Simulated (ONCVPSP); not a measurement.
# An ONCV potential for fluorine, from input to tests

Do these settings give a usable potential? It is generated, then checked for transferability, scattering, ghosts and hardness.

The numbers are computed with ONCVPSP 4.0.1.1 (patched build) (PBE, scalar-relativistic, spin-unpolarised reference atom).

## 1. The design

The settings as typed:

| Quantity | Value |
| --- | --- |
| element | fluorine (F, Z = 9) |
| type | optimised norm-conserving Vanderbilt (ONCV) |
| frozen core | [He] |
| valence charge | 7 |
| reference configuration | 2s1.5 2p5.5 |
| partial waves | 2s: rc 0.85 bohr, ncon 5, nbas 9, qcut 7.6 1/bohr, 2 projectors, debl 3.3 Ha; 2p: rc 1.50 bohr, ncon 3, nbas 6, qcut 8.9 1/bohr, 2 projectors, debl 3.6 Ha; d scattering state at 0.24 Ha: rc 1.30 bohr, ncon 4, nbas 8, qcut 6.5 1/bohr, 2 projectors, debl 1 Ha |
| local potential | polynomial inside 0.80 bohr (lpopt 5, dvloc0 2 Ha) |
| core correction | not asked for |

The nodes and maxima of the atom's own shells, from an earlier all-electron run, set the scale for the radii.

All-electron outer shells of the reference configuration (PBE, scalar-relativistic, ld1.x):

| shell | level (eV) | outermost node (bohr) | outermost maximum (bohr) |
| --- | --- | --- | --- |
| 1s | -663.69 | – | 0.11 |
| 2s | -30.14 | 0.24 | 0.76 |
| 2p | -11.33 | – | 0.71 |

## 2. Generation

Contents of F.dat:

```
# ATOM AND REFERENCE CONFIGURATION
# atsym  z   nc   nv     iexc    psfile
  F 9.00    1    2        4      upf
#
#   n    l    f
    1    0    2.00
    2    0    1.50
    2    1    5.50
#
# PSEUDOPOTENTIAL AND OPTIMIZATION
# lmax
    2
#
#   l,   rc,      ep,       ncon, nbas, qcut
    0    0.85    0.00    5    9    7.60
    1    1.50    0.00    3    6    8.90
    2    1.30    0.24    4    8    6.50
#
# LOCAL POTENTIAL
# lloc, lpopt,  rc(5),   dvloc0
    4    5    0.80    2.00
#
# VANDERBILT-KLEINMAN-BYLANDER PROJECTORs
# l, nproj, debl
    0    2    3.30
    1    2    3.60
    2    2    1.00
#
# MODEL CORE CHARGE
# icmod, fcfact, rcfact
    0    0.00    0.00
#
# LOG DERIVATIVE ANALYSIS
# epsh1, epsh2, depsh
   -3.00    5.00    0.02
#
# OUTPUT GRID
# rlmax, drl
    6.00    0.01
#
# TEST CONFIGURATIONS
# ncnf
    4
# nvcnf
#   n    l    f
    2
    2    0    2.00
    2    1    5.00
#
    2
    2    0    2.00
    2    1    4.00
#
    2
    2    0    2.00
    2    1    3.00
#
    2
    2    0    2.00
    2    1    2.00
#
```

On the command line:

```sh
oncvpsp.x < F.dat > F.out
```

The output, F.out (without the consistency checks and plot data):

```text
ONCVPSP  (Optimized Norm-Conservinng Vanderbilt PSeudopotential)
scalar-relativistic version 4.0.1.1, modified

#   n    l    f        energy (Ha)
    1    0    2.00    -2.4390256E+01
    2    0    1.50    -1.1077104E+00
    2    1    5.50    -4.1632451E-01

Reference configufation results
  iterations    21
  all-electron total energy (Ha)   -9.93989050D+01

Begin loop to  construct optimized pseudo wave functions
and semi-local pseudopoentials for all angular momenta

   Wellstate for l =  0  n =  4
     eigenvalue =   2.1923
     asymptotic potential =   2.6923
     half-point radius =  3.0361

Calculating optimized projector #   1

 for l=   0

    Fraction of norm inside rc  0.430288
    Optimizing pswf for qcut=   7.61 a_B^-1,  ecut=  28.95 Ha
    Residual kinetic energy error=  1.13D-02 Ha

    Energy error per electron        Cutoff
         Ha          eV             Ha
         0.01000     0.27211       30.05
         0.00100     0.02721      227.55
         0.00010     0.00272      300.88
         0.00001     0.00027      337.30

Calculating optimized projector #   2

 for l=   0

    Fraction of norm inside rc  0.052986
    Optimizing pswf for qcut=   7.61 a_B^-1,  ecut=  28.95 Ha
    Residual kinetic energy error=  3.65D-03 Ha

    Energy error per electron        Cutoff
         Ha          eV             Ha
         0.01000     0.27211       21.56
         0.00100     0.02721       38.63
         0.00010     0.00272      145.54
         0.00001     0.00027      369.30

   Wellstate for l =  1  n =  4
     eigenvalue =   3.1837
     asymptotic potential =   3.6837
     half-point radius =  2.6966

Calculating optimized projector #   1

 for l=   1

    Fraction of norm inside rc  0.788772
    Optimizing pswf for qcut=   8.90 a_B^-1,  ecut=  39.60 Ha
    Residual kinetic energy error=  3.38D-06 Ha

    Energy error per electron        Cutoff
         Ha          eV             Ha
         0.01000     0.27211       23.04
         0.00100     0.02721       28.87
         0.00010     0.00272       33.35
         0.00001     0.00027       37.64

Calculating optimized projector #   2

 for l=   1

    Fraction of norm inside rc  0.179892
    Optimizing pswf for qcut=   8.90 a_B^-1,  ecut=  39.60 Ha
    Residual kinetic energy error=  3.68D-05 Ha

    Energy error per electron        Cutoff
         Ha          eV             Ha
         0.01000     0.27211       26.32
         0.00100     0.02721       32.51
         0.00010     0.00272       37.56
         0.00001     0.00027       67.48

   Wellstate for l =  2  n =  3
     eigenvalue =   0.2400
     asymptotic potential =   0.7400
     half-point radius =  9.4824

   Wellstate for l =  2  n =  4
     eigenvalue =   1.2400
     asymptotic potential =   1.7400
     half-point radius =  4.7767

Calculating optimized projector #   1

 for l=   2

    Fraction of norm inside rc  0.001280
    Optimizing pswf for qcut=   6.48 a_B^-1,  ecut=  21.03 Ha
    Residual kinetic energy error=  2.27D-06 Ha

    Energy error per electron        Cutoff
         Ha          eV             Ha
         0.01000     0.27211        0.73
         0.00100     0.02721        2.32
         0.00010     0.00272        7.98
         0.00001     0.00027       16.04

Calculating optimized projector #   2

 for l=   2

    Fraction of norm inside rc  0.044782
    Optimizing pswf for qcut=   6.48 a_B^-1,  ecut=  21.03 Ha
    Residual kinetic energy error=  1.48D-04 Ha

    Energy error per electron        Cutoff
         Ha          eV             Ha
         0.01000     0.27211        6.82
         0.00100     0.02721       14.71
         0.00010     0.00272       22.30
         0.00001     0.00027       46.88

Construct Vanderbilt / Kleinmman-Bylander projectors

B matrix Hermiticity error, ll=   0
   1   2   -2.0817E-04

  Orthonormal projector coefficients  4.0172E+01  7.8311E+00

B matrix Hermiticity error, ll=   1
   1   2   -1.6206E-04

  Orthonormal projector coefficients -3.5005E+00 -1.1428E+00

B matrix Hermiticity error, ll=   2
   1   2    7.7870E-07

  Orthonormal projector coefficients -1.8669E+01 -1.1639E+00

Pseudoatom total energy  -23.241159

Diagnostic tests using Vanderbilt-Kleinman-Bylander pseudopotentials
  1 or more projectors used as specified by nproj input data

   l    rcore       rmatch      e in        delta e   norm test  slope test

   0   0.8532584   0.8791652  -1.1077104  -0.0000251   1.0000667   1.0001259
   0   0.8532584   0.8791652   2.1922896   0.0000180   1.0002656   1.0002656

   1   1.5062212   1.5519534  -0.4163245  -0.0000138   1.0000258   1.0000166
   1   1.5062212   1.5519534   3.1836755  -0.0000431   1.0000822   1.0000822

   2   1.3047798   1.3443958   0.2400000   0.0000117   1.0000389   1.0000389
   2   1.3047798   1.3443958   1.2400000   0.0000241   1.0000583   1.0000583

 Testing for bound ghosts
   n   l    E NL Schr. Eq   E Basis Diag.   E Cutoff

   1   0       -1.107735       -1.076071    477.05

   2   1       -0.416338       -0.414578     68.06

 Testing for highly-localized positive-energy ghosts
       l    <radius>/rc     E Basis Diag.   E Cutoff

Test configuration 0

   n   l     f        eae           eps        diff
   1   0  2.0000  -24.39025592
   2   0  1.5000   -1.10771039   -1.10773546   -2.51D-05
   2   1  5.5000   -0.41632451   -0.41633834   -1.38D-05

    Total energies and differences
      AE_ref= -9.93989050D+01  AE_tst= -9.93989050D+01  dif=  0.00D+00
      PS_ref= -2.32411586D+01  PS_tst= -2.32411586D+01  dif=  6.04D-14
      PSP excitation error= -6.04D-14

Test configuration 1

   n   l     f        eae           eps        diff
   1   0  2.0000  -24.37853201
   2   0  2.0000   -1.09878951   -1.09798732    8.02D-04
   2   1  5.0000   -0.40834358   -0.40681595    1.53D-03

    Total energies and differences
      AE_ref= -9.93989050D+01  AE_tst= -9.97443626D+01  dif= -3.45D-01
      PS_ref= -2.32411586D+01  PS_tst= -2.35867995D+01  dif= -3.46D-01
      PSP excitation error=  1.83D-04

Test configuration 2

   n   l     f        eae           eps        diff
   1   0  2.0000  -25.14104769
   2   0  2.0000   -1.74146106   -1.73908175    2.38D-03
   2   1  4.0000   -1.04032161   -1.03132786    8.99D-03

    Total energies and differences
      AE_ref= -9.93989050D+01  AE_tst= -9.90317940D+01  dif=  3.67D-01
      PS_ref= -2.32411586D+01  PS_tst= -2.28787016D+01  dif=  3.62D-01
      PSP excitation error=  4.65D-03

Test configuration 3

   n   l     f        eae           eps        diff
   1   0  2.0000  -26.10145694
   2   0  2.0000   -2.49865894   -2.48935030    9.31D-03
   2   1  3.0000   -1.80083139   -1.77200618    2.88D-02

    Total energies and differences
      AE_ref= -9.93989050D+01  AE_tst= -9.76211871D+01  dif=  1.78D+00
      PS_ref= -2.32411586D+01  PS_tst= -2.14856153D+01  dif=  1.76D+00
      PSP excitation error=  2.22D-02

Test configuration 4

   n   l     f        eae           eps        diff
   1   0  2.0000  -27.24451375
   2   0  2.0000   -3.35182559   -3.32590368    2.59D-02
   2   1  2.0000   -2.67390524   -2.60578685    6.81D-02

    Total energies and differences
      AE_ref= -9.93989050D+01  AE_tst= -9.53928083D+01  dif=  4.01D+00
      PS_ref= -2.32411586D+01  PS_tst= -1.93036998D+01  dif=  3.94D+00
      PSP excitation error=  6.86D-02
```

It took 4.3 s on 1 thread of Neoverse-N1, shared host.

All-electron and pseudo partial waves u(r) = r·R(r), from the program's wave files:

```
r (bohr)    2s AE   2s PS
   0.075  -0.4425  0.1085
   0.150  -0.3500  0.2145
   0.225  -0.0751  0.3305
   0.300   0.2273  0.4584
   0.375   0.4938  0.5835
   0.450   0.7038  0.7042
   0.525   0.8545  0.8271
   0.600   0.9525  0.9354
   0.675   1.0063  1.0022
   0.750   1.0255  1.0252
   0.825   1.0186  1.0185
   0.900   0.9928  0.9927
   0.975   0.9538  0.9537
   1.050   0.9062  0.9061
   1.125   0.8534  0.8533
   1.200   0.7980  0.7980
   1.275   0.7420  0.7419
   1.350   0.6866  0.6866
   1.425   0.6329  0.6328
   1.500   0.5814  0.5814
   1.575   0.5327  0.5326
   1.650   0.4868  0.4868
   1.725   0.4440  0.4440
   1.800   0.4043  0.4043
   1.875   0.3675  0.3675
   1.950   0.3337  0.3337
```

## 3. The configuration tests of the same run

The tests as a table, with energies relative to 2s1.5 2p5.5.

| valence configuration | charge | ΔE all-electron (eV) | error AE − PS (meV) |
| --- | --- | --- | --- |
| 2s2 2p5 | 0 | -9.400 | +5.0 |
| 2s2 2p4 | +1 | 9.989 | +127 |
| 2s2 2p3 | +2 | 48.375 | +604 |
| 2s2 2p2 | +3 | 109.010 | +1867 |

## 4. Does it scatter like the atom?

Taken from the files of the generation run. The phase is arctan(r·R′/R) of the radial function R, unwrapped, with energies in Ha. A pole is an energy at which the radial function vanishes at the test radius. The pseudo phase is shifted by a multiple of π to meet the all-electron one at the reference energy. Levels narrower than the energy grid can be missing from the poles. The last column is the largest difference on the grid between −0.5 and +0.5 Ha.

```tsv
channel	radius (bohr)	reference (Ha)	poles AE	poles PS	window around the reference with phases within 0.05 rad (Ha)	largest difference near zero (rad)
s	0.86	-1.11	none	none	the whole range	0.000
p	1.52	-0.42	0.18	0.18	the whole range	0.000
d	1.32	0.24	none	none	the whole range	0.000
```

Phases (rad) along the scan:

```
E (Ha)    p AE    p PS    d AE    d PS
 -2.98   1.177   1.177   1.222   1.222
 -2.54   1.119   1.120   1.197   1.197
 -2.10   1.029   1.030   1.167   1.167
 -1.66   0.865   0.866   1.130   1.130
 -1.22   0.481   0.482   1.083   1.083
 -0.78  -0.463  -0.463   1.022   1.022
 -0.34  -1.227  -1.227   0.941   0.941
  0.10  -1.534  -1.534   0.826   0.826
  0.54  -1.710  -1.709   0.659   0.659
  0.98  -1.861  -1.861   0.409   0.409
  1.42  -2.048  -2.047   0.055   0.055
  1.86  -2.354  -2.352  -0.356  -0.356
  2.30  -2.927  -2.926  -0.711  -0.711
  2.74  -3.642  -3.642  -0.963  -0.963
  3.18  -4.077  -4.077  -1.133  -1.133
  3.62  -4.296  -4.296  -1.250  -1.251
  4.06  -4.422  -4.421  -1.336  -1.336
  4.50  -4.503  -4.502  -1.401  -1.402
  4.94  -4.561  -4.560  -1.454  -1.454
```

## 5. Plane-wave cutoff and ghosts

Read off the output, the cutoffs (Ha) at which the residual kinetic energy of the hardest occupied pseudo-wave falls to 1 and 0.1 mHa per electron: 228 Ha and 301 Ha.

The program's own ghost test: no bound ghost flagged; no localised positive-energy state flagged.

Cutoff (Ha) at which the first wave of each channel reaches a given error (Ha per electron):

```
  error      s     p     d
1.0e-02   30.0  23.0   0.7
3.2e-03   74.1  26.1   1.1
1.0e-03  227.6  28.9   2.3
3.2e-04  274.2  31.3   4.7
1.0e-04  300.9  33.3   8.0
3.2e-05  320.9  35.3  12.1
1.0e-05  337.3  37.6  16.0
```

## 6. Results

| quantity | value |
| --- | --- |
| cutoffs for 1 and 0.1 mHa per electron, occupied waves | 228 Ha and 301 Ha |
| bound ghosts | none found |
| GHOST(+) flags | none at low energy |
| largest test error (AE − PS) | +1867 meV, for 2s2 2p2 |
| largest phase difference near zero energy, channels read | 0.000 rad |

What this shows: The worst unpolarised test, 2s2 2p2, is off by 1867 meV on 109.0 eV; by total energies transferability rates as poor. That test lies far up in energy; among those under 40 eV, nearer to bonding, the largest error is 127 meV. It counts as very hard, with 228 Ha needed at the looser tolerance. At the looser tolerance the 2s wave is the slowest; 2p needs 29 Ha. The program's ghost test flags no bound state. Near zero energy the phases of the channels with partial waves agree within 0.001 rad. These are tests on the free atom; a crystal test is still owed.
